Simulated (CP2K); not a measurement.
**GFN2-xTB run of C4H2F4 (SMILES FC1=C(F)C(F)C1F)**

Aim: the vertical electron affinity of C4H2F4 at GFN2-xTB, from 2 runs. 

The results are computed with CP2K 2026.2.

2 further runs of the same task are left out: 1 that didn't finish, 1 set aside as unsound or not needed.

### Step 1. Starting point

The species is C4H2F4 (10 atoms), meant as a singlet with charge 0. SMILES: `FC1=C(F)C(F)C1F`. The shape comes from a force field and isn't a relaxed structure.

Bond lengths: F1–C2 1.398 Å, C2–C3 1.375 Å, C3–F4 1.240 Å, C3–C5 1.527 Å, C5–F6 1.385 Å, C2–C7 1.539 Å, C5–C7 1.573 Å, C7–F8 1.373 Å, C5–H9 1.048 Å, C7–H10 1.108 Å. Some angles: F1–C2–C3 134.4°, F1–C2–C7 130.4°, C3–C2–C7 95.2°, C2–C3–F4 132.7°, C2–C3–C5 92.2°, F4–C3–C5 135.1°, C3–C5–F6 117.8°, C3–C5–C7 88.0°, F6–C5–C7 114.3°, C2–C7–C5 84.6°.

### Step 2. Energy and forces at GFN2-xTB

File gas.inp:

```
&GLOBAL
 PROJECT gas
 RUN_TYPE ENERGY_FORCE
 PRINT_LEVEL MEDIUM
&END
&FORCE_EVAL
 METHOD QS
 &DFT
  &QS
   METHOD XTB
   EPS_DEFAULT 1.0E-10
   &XTB
    GFN_TYPE TBLITE
    &TBLITE
     METHOD GFN2
    &END
    CHECK_ATOMIC_CHARGES F
   &END
  &END
  &POISSON
   PERIODIC NONE
   POISSON_SOLVER ANALYTIC
  &END
  # SCF settings
  &SCF
   SCF_GUESS ATOMIC
   EPS_SCF 1.0E-06
   MAX_SCF 150
   ADDED_MOS 8
   &DIAGONALIZATION
    ALGORITHM STANDARD
   &END
   &MIXING
    METHOD DIRECT_P_MIXING
    ALPHA 0.4
   &END
  &END
  &PRINT
   &MOMENTS
    PERIODIC F
    REFERENCE COM
    MAX_MOMENT 1
   &END
   &MO ON
    ENERGIES T
    OCCUPATION_NUMBERS T
    NDIGITS 6
    &EACH
     QS_SCF 0
    &END
    ADD_LAST NUMERIC
   &END
   &HIRSHFELD OFF
   &END
  &END
 &END
 # atoms, cell and kinds
 &SUBSYS
  &CELL
   ABC 12.3 12.4 10.5
   PERIODIC NONE
  &END
  &COORD
   UNIT bohr
   F      0.6190743    -4.5559407     1.3339577
   C      0.0920297    -2.0821002     0.5710752
   C     -2.0467624    -0.8407392    -0.2267671
   F     -4.2637891    -1.5342686    -0.5334697
   C     -0.6045234     1.6276211    -0.6188853
   F     -1.2972970     3.6896903     0.8380935
   C      1.8407822     0.2282789     0.3288123
   F      3.7970267     0.1804688    -1.3757206
   H     -0.4573137     2.2378137    -2.4980290
   H      2.4778089     0.9522330     2.1864131
  &END
  &TOPOLOGY
   &CENTER_COORDINATES
   &END
  &END
 &END
 &PRINT
  &FORCES ON
  &END
 &END
&END
```

The run is started by

```console
$ OMP_NUM_THREADS=1 cp2k.psmp -i gas.inp > gas.out 2>&1
```

Output:

```text
CP2K| version string:                                       CP2K version 2026.2
 CP2K| Input file name                                                   gas.inp

 GLOBAL| Basis set file name                                           BASIS_SET
 GLOBAL| Potential file name                                           POTENTIAL
 GLOBAL| Coordinate file name                                      __STD_INPUT__
 GLOBAL| Method name                                                        CP2K
 GLOBAL| Project name                                                        gas
 GLOBAL| Run type                                                   ENERGY_FORCE
 GLOBAL| FFT library                                                       FFTW3
 GLOBAL| Diagonalization library                                       ScaLAPACK
 GLOBAL| Global print level                                               MEDIUM
 GLOBAL| Total number of message passing processes                             1
 GLOBAL| Number of threads for this process                                    1
 GLOBAL| CPU model name                                                  UNKNOWN

 CELL| Volume [angstrom^3]:                                          1601.460000
 CELL| Vector a [angstrom]:      12.300     0.000     0.000   |a| =    12.300000
 CELL| Vector b [angstrom]:       0.000    12.400     0.000   |b| =    12.400000
 CELL| Vector c [angstrom]:       0.000     0.000    10.500   |c| =    10.500000
 CELL| Angle (b,c), alpha [degree]:                                    90.000000
 CELL| Angle (a,c), beta  [degree]:                                    90.000000
 CELL| Angle (a,b), gamma [degree]:                                    90.000000
 CELL| Numerically orthorhombic:                                             YES
 CELL| Periodicity                                                          NONE

 GENERATE|  Preliminary Number of Bonds generated:                             0
 GENERATE|  Achieved consistency in connectivity generation.

                  #####   #####        #     #   #     #       #
                 #     # #     #      #    ##### #     #   # #####  ####
                 #     # #           #       #   ###   #       #   #    #
                 #     #  #####     #        #   #  #  #   #   #   ######
                 #   # #       #   #         #   #   # #   #   #   #
                 #    #  #     #  #          #   #  #  # # #   #    #   #
                  #### #  #####  #           #   ###   ##  #   #     ###

                                   GFN2-xTB
                                 Version 0.0

 xTB| Parameter file                                             xTB1_parameters
 xTB| Basis expansion STO-NG                                                   6
 xTB| Basis expansion STO-NG for Hydrogen                                      4
 xTB| Repulsive pair potential accuracy                               0.1000E-09
 xTB| Repulsive enhancement factor                                      0.000000
 xTB| Halogen interaction potential                                            T
 xTB| Halogen interaction potential cutoff radius                         20.000
 xTB| Nonbonded interactions                                                   F
 xTB| vdW potential type:                                              DFTD3(BJ)
 xTB| D3 Dispersion: Parameter                                         dftd3.dat
 xTB| Huckel constants ks kp kd                        1.850     2.250     2.000
 xTB| Huckel constants ksp k2sh                                  2.080     2.850
 xTB| Mataga-Nishimoto exponent                                            2.000
 xTB| Repulsion potential exponent                                         1.500
 xTB| Coordination number scaling kcn(s) kcn(p) kc     0.006    -0.003    -0.005
 xTB| Electronegativity scaling                                           -0.007
 xTB| Halogen potential scaling kxr kx2                          1.300     0.440
 xTB| SCC mixer:                                                       AUTO
 xTB| tblite accuracy:                                                 1.000E+00
 xTB| tblite SCC mixer damping:                                            0.400
 xTB| tblite SCC mixer iterations:                                           250
 xTB| tblite SCC mixer memory:                                               250
 xTB| tblite SCC mixer solver:                                         GVD
 xTB| tblite SCC mixer omega0:                                         1.000E-02
 xTB| tblite SCC mixer min weight:                                     1.000E+00
 xTB| tblite SCC mixer max weight:                                     1.000E+05
 xTB| tblite SCC mixer weight factor:                                  1.000E-02

 ATOMIC KIND INFORMATION

  1. Atomic kind: F                                     Number of atoms:       4

     Orbital Basis Set                                                 F _STO-4G

       Number of orbital shell sets:                                           2
       Number of orbital shells:                                               2
       Number of primitive Cartesian functions:                                8
       Number of Cartesian basis functions:                                    4
       Number of spherical basis functions:                                    4
       Norm type:                                                              3

     AE Potential information for                                       Fluorine
       Gaussian exponent of the core charge distribution:               3.858025
       Electronic configuration (s p d ...):                       2   5   0   0

  2. Atomic kind: C                                     Number of atoms:       4

     Orbital Basis Set                                                 C _STO-4G

       Number of orbital shell sets:                                           2
       Number of orbital shells:                                               2
       Number of primitive Cartesian functions:                                8
       Number of Cartesian basis functions:                                    4
       Number of spherical basis functions:                                    4
       Norm type:                                                              3

     AE Potential information for                                         Carbon
       Gaussian exponent of the core charge distribution:               3.373250
       Electronic configuration (s p d ...):                       2   2   0   0

  3. Atomic kind: H                                     Number of atoms:       2

     Orbital Basis Set                                                 H _STO-3G

       Number of orbital shell sets:                                           1
       Number of orbital shells:                                               1
       Number of primitive Cartesian functions:                                3
       Number of Cartesian basis functions:                                    1
       Number of spherical basis functions:                                    1
       Norm type:                                                              3

     AE Potential information for                                       Hydrogen
       Gaussian exponent of the core charge distribution:              12.500000
       Electronic configuration (s p d ...):                       1   0   0   0

 MOLECULE KIND INFORMATION

 All atoms are their own molecule, skipping detailed information

 TOTAL NUMBERS AND MAXIMUM NUMBERS

  Total number of            - Atomic kinds:                                   3
                             - Atoms:                                         10
                             - Shell sets:                                    18
                             - Shells:                                        18
                             - Primitive Cartesian functions:                 70
                             - Cartesian basis functions:                     34
                             - Spherical basis functions:                     34

  Maximum angular momentum of the orbital basis functions:                     1

 MODULE QUICKSTEP: ATOMIC COORDINATES IN ANGSTROM

   Atom Kind Element         X             Y             Z       Z(eff)     Mass
      1    1 F     9      6.601100      4.018300      6.038350   7.0000  18.9984
      2    2 C     6      6.322200      5.327400      5.634650   4.0000  12.0107
      3    2 C     6      5.190400      5.984300      5.212450   4.0000  12.0107
[... 6 lines of this table left out ...]
     10    3 H     1      7.584700      6.933100      6.489450   1.0000   1.0079

 SCF PARAMETERS         Density guess:                                    ATOMIC
                        --------------------------------------------------------
                        max_scf:                                             150
                        max_scf_history:                                       0
                        max_diis:                                              4
                        --------------------------------------------------------
                        eps_scf:                                        1.00E-06
                        eps_scf_history:                                0.00E+00
                        eps_diis:                                       1.00E-01
                        eps_eigval:                                     1.00E-05
                        --------------------------------------------------------
                        level_shift [a.u.]:                             0.000000
                        added MOs                                        11    0
                        --------------------------------------------------------
                        Mixing method:                           DIRECT_P_MIXING
                        --------------------------------------------------------
                        Smear method:                                FERMI_DIRAC
                        Electronic temperature [K]:                        300.0
                        Electronic temperature [a.u.]:                  9.50E-04
                        Accuracy threshold:                             1.00E-06
                        --------------------------------------------------------
                        No outer SCF

 PW_GRID| Information for grid number                                          1
 PW_GRID| Cutoff [a.u.]                                                      1.0
 PW_GRID| spherical cutoff:                                                   NO
 PW_GRID|   Bounds   1             -6       5                Points:          12
 PW_GRID|   Bounds   2             -6       5                Points:          12
 PW_GRID|   Bounds   3             -4       4                Points:           9
 PW_GRID| Volume element (a.u.^3)   8.339         Volume (a.u.^3)     10807.1879
 PW_GRID| Grid span                                                    FULLSPACE

 POISSON| Solver                                                        ANALYTIC
 POISSON| Periodicity                                                       NONE

 Extrapolation method: initial_guess

 Number of electrons:                                                         46
 Number of occupied orbitals:                                                 23
 Number of molecular orbitals:                                                34

 Number of orbital functions:                                                 34
 Number of independent orbital functions:                                     34

 SCF WAVEFUNCTION OPTIMIZATION

  Step     Update method      Time    Convergence         Total energy    Change
  ------------------------------------------------------------------------------
     1 TBLite/Diag 0.40E+00    0.0     0.69550082       -27.6651889385 -2.77E+01
     2 TBLite/Diag 0.40E+00    0.0     0.87030900       -28.3173152779 -6.52E-01
     3 TBLite/Diag 0.40E+00    0.0     0.41315321       -28.4087353422 -9.14E-02
     4 TBLite/Diag 0.40E+00    0.0     0.13979436       -28.4278007600 -1.91E-02
     5 TBLite/Diag 0.40E+00    0.0     0.03806085       -28.4285296226 -7.29E-04
     6 TBLite/Diag 0.40E+00    0.0     0.02408244       -28.4287957112 -2.66E-04
     7 TBLite/Diag 0.40E+00    0.0     0.00540385       -28.4288659904 -7.03E-05
     8 TBLite/Diag 0.40E+00    0.0     0.00138459       -28.4288721419 -6.15E-06
     9 TBLite/Diag 0.40E+00    0.0     0.00051744       -28.4288724569 -3.15E-07
    10 TBLite/Diag 0.40E+00    0.0     0.00009653       -28.4288724753 -1.84E-08
    11 TBLite/Diag 0.40E+00    0.0     0.00004074       -28.4288724766 -1.38E-09
    12 TBLite/Diag 0.40E+00    0.0     0.00000251       -28.4288724767 -1.58E-12
    13 TBLite/Diag 0.40E+00    0.0     0.00000099       -28.4288724767 -3.28E-12

  *** SCF run converged in    13 steps ***

  Core Hamiltonian energy:                                    -28.60941119223468
  Repulsive potential energy:                                   0.15788596858001
  Electrostatic energy:                                         0.02823678191520
  Self-consistent dispersion energy:                           -0.00558852679112
  Non-self consistent dispersion energy:                        0.00000449187600
  Correction for halogen bonding:                               0.00000000000000
  Electronic entropic energy:                                  -0.00000000000000
  Fermi energy:                                                -0.32407315805099

  Total energy:                                               -28.42887247665459
  Total energy (extrapolated to T->0):                        -28.42887247665459

 MULLIKEN POPULATION ANALYSIS

  # Atom   Element   Kind        Atomic population                    Net charge
       1     F          1                 7.181478                     -0.181478
       4     F          1                 7.101896                     -0.101896
       6     F          1                 7.217671                     -0.217671
[... 6 lines of this table left out ...]
      10     H          3                 0.901649                      0.098351
 # Total charge                          46.000000                      0.000000

 TB_DIPOLE| Dipole type                                             non-periodic
 TB_DIPOLE| Ref. Point [Bohr]      11.63032417      11.73867133      10.11916409
 TB_DIPOLE| Moment [a.u.]          -0.11951343       0.33679974      -0.13278119
 TB_DIPOLE| Moment [Debye]         -0.30377282       0.85605946      -0.33749609
 TB_DIPOLE| Derivative [a.u.]       0.00000000       0.00000000       0.00000000

 MO| EIGENVALUES AND OCCUPATION NUMBERS
 MO|
 MO|  Index      Eigenvalue [a.u.]        Eigenvalue [eV]             Occupation
 MO|      1              -0.905744             -24.646544               2.000000
 MO|      2              -0.856657             -23.310816               2.000000
 MO|      3              -0.854557             -23.253674               2.000000
[... 30 lines of this table left out ...]
 MO|     34               0.625271              17.014481               0.000000
 MO| Sum:                                                              46.000000
 MO| E(Fermi):           -0.324073 a.u.         -8.818479 eV
 MO| Band gap:            0.163562 a.u.          4.450755 eV

 ENERGY| Total FORCE_EVAL ( QS ) energy [hartree]            -28.428872476654593

 FORCES| Atomic forces [hartree/bohr]
 FORCES|   Atom     x               y               z               |f|
 FORCES|      1 -8.85217514E-03  4.26922953E-02 -1.45810637E-02   4.59739111E-02
 FORCES|      2 -1.16669530E-02 -7.97838376E-03 -6.68530295E-03   1.56353982E-02
 FORCES|      3  1.17294282E-01 -3.00197141E-03  2.88844873E-02   1.20835732E-01
[... 7 lines of this table left out ...]
 FORCES| Sum     5.37764278E-17 -4.67941658E-16 -2.34187669E-16
 FORCES| Total atomic force                                       5.26027721E-16

 MEMORY| Estimated peak process memory [MiB]                                 140

 -------------------------------------------------------------------------------
 ----                             MULTIGRID INFO                            ----
 -------------------------------------------------------------------------------
 total grid count     :           380              cutoff [a.u.]            1.00

 -------------------------------------------------------------------------------
 -                                                                             -
 -                                T I M I N G                                  -
 -                                                                             -
 -------------------------------------------------------------------------------
 SUBROUTINE                       CALLS  ASD         SELF TIME        TOTAL TIME
                                MAXIMUM       AVERAGE  MAXIMUM  AVERAGE  MAXIMUM
 CP2K                                 1  1.0    0.004    0.004    0.056    0.056
 qs_forces                            1  2.0    0.000    0.000    0.046    0.046
 qs_energies                          1  3.0    0.000    0.000    0.041    0.041
 scf_env_do_scf                       1  4.0    0.000    0.000    0.035    0.035
 scf_env_do_scf_inner_loop           13  5.0    0.004    0.004    0.035    0.035
 qs_scf_new_mos                      13  6.0    0.000    0.000    0.022    0.022
 cp_dbcsr_plus_fm_fm_t               15  7.9    0.000    0.000    0.013    0.013
 calculate_dm_sparse                 14  7.0    0.000    0.000    0.012    0.012
 dbcsr_multiply_generic              15  8.9    0.001    0.001    0.010    0.010
 rebuild_ks_matrix                   14  6.8    0.000    0.000    0.008    0.008
 build_tblite_ks_matrix              14  7.8    0.008    0.008    0.008    0.008
 qs_ks_update_qs_env                 13  6.0    0.000    0.000    0.007    0.007
 copy_dbcsr_to_fm                    27  7.4    0.000    0.000    0.005    0.005
 make_m2s                            30  9.9    0.000    0.000    0.005    0.005
 build_tblite_matrices                2  4.0    0.002    0.002    0.005    0.005
 -------------------------------------------------------------------------------

 -------------------------------------------------------------------------------
```

It took 0.42 s on 1 thread of Arm Neoverse N1, shared host; peak memory 0.14 GiB.

(Continued in part 2 of 2.)
